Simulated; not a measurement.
# MgAl2C2: the cost of one run

Method: DFT PBE, scalar-relativistic, plane waves, PAW.

3 further runs of the same task are left out: 1 that didn't finish, 2 set aside as unsound or not needed. Runs told in other sessions of the task aren't counted.

## 1. The starting structure

Symmetry: Immm, No. 71, orthorhombic system. The conventional cell has a = 3.376 Å, b = 4.791 Å, c = 7.221 Å, α = 90.00°, β = 90.00°, γ = 90.00°. Mg (site symmetry mmm) is surrounded by 4 C at 2.19 Å. Around Al (site symmetry mm2) lie 6 C at 2.49 to 2.50 Å and 4 Mg at 2.68 to 2.84 Å. C (site symmetry m2m) has 1 C at 2.01 Å and 2 Mg at 2.19 Å and 6 Al at 2.49 to 2.50 Å in its first shell of neighbours.

As a file:

```
Mg Al C
1.0
    -1.68782    2.39545    3.61027
     1.68782   -2.39545    3.61027
     1.68782    2.39545   -3.61027
Mg Al C
1 2 2
Direct
  0.00000 0.00000 0.00000
  0.28855 0.78855 0.50000
  0.71145 0.21145 0.50000
  0.71020 0.50000 0.21020
  0.28980 0.50000 0.78980
```

This is candidate A: Y2AlSi2 type (Immm, No. 71).

(A quick probe on a coarse mesh, which set the mesh and smearing, is not shown.)

## 3. Rough relaxation on the coarse mesh (candidate A)

Contents of input.yaml:

```yaml
crystal:
  lattice:
    - [-1.6878196518, 2.3954536688, 3.6102670725]
    - [1.6878196518, -2.3954536688, 3.6102670725]
    - [1.6878196518, 2.3954536688, -3.6102670725]
  atoms:
    - { symbol: Mg, position: [0.0, 0.0, 0.0] }
    - { symbol: Al, position: [0.28855, 0.78855, 0.5] }
    - { symbol: Al, position: [0.71145, 0.21145, 0.5] }
    - { symbol: C, position: [0.7102, 0.5, 0.2102] }
    - { symbol: C, position: [0.2898, 0.5, 0.7898] }
basis:
  ecutwfc: 420
kpoints:
  mp_grid: { grid: [6, 6, 6] }
hamiltonian:
  xc: pbe
scf:
  occupations: { method: gaussian, width: 0.1 }
  lower_state_search: "off"
output:
  forces: true
  stress: true
  eigenvalues: true
relax:
  adjacent_minimum: "off"
  f_tol: 0.04
  max_steps: 70
  cell: { stress_tol: 0.4 }
```

Started as:

```sh
$ dft run input.yaml --threads 1 --pin off --max-ram 2560MiB --backend cpu --events-out ev --progress --plain --runs-dir out
```

Q: Estimate wall time and peak memory on 1 thread of Arm Neoverse V2, shared host.

About 40 s, with a peak of 0.36 GiB.
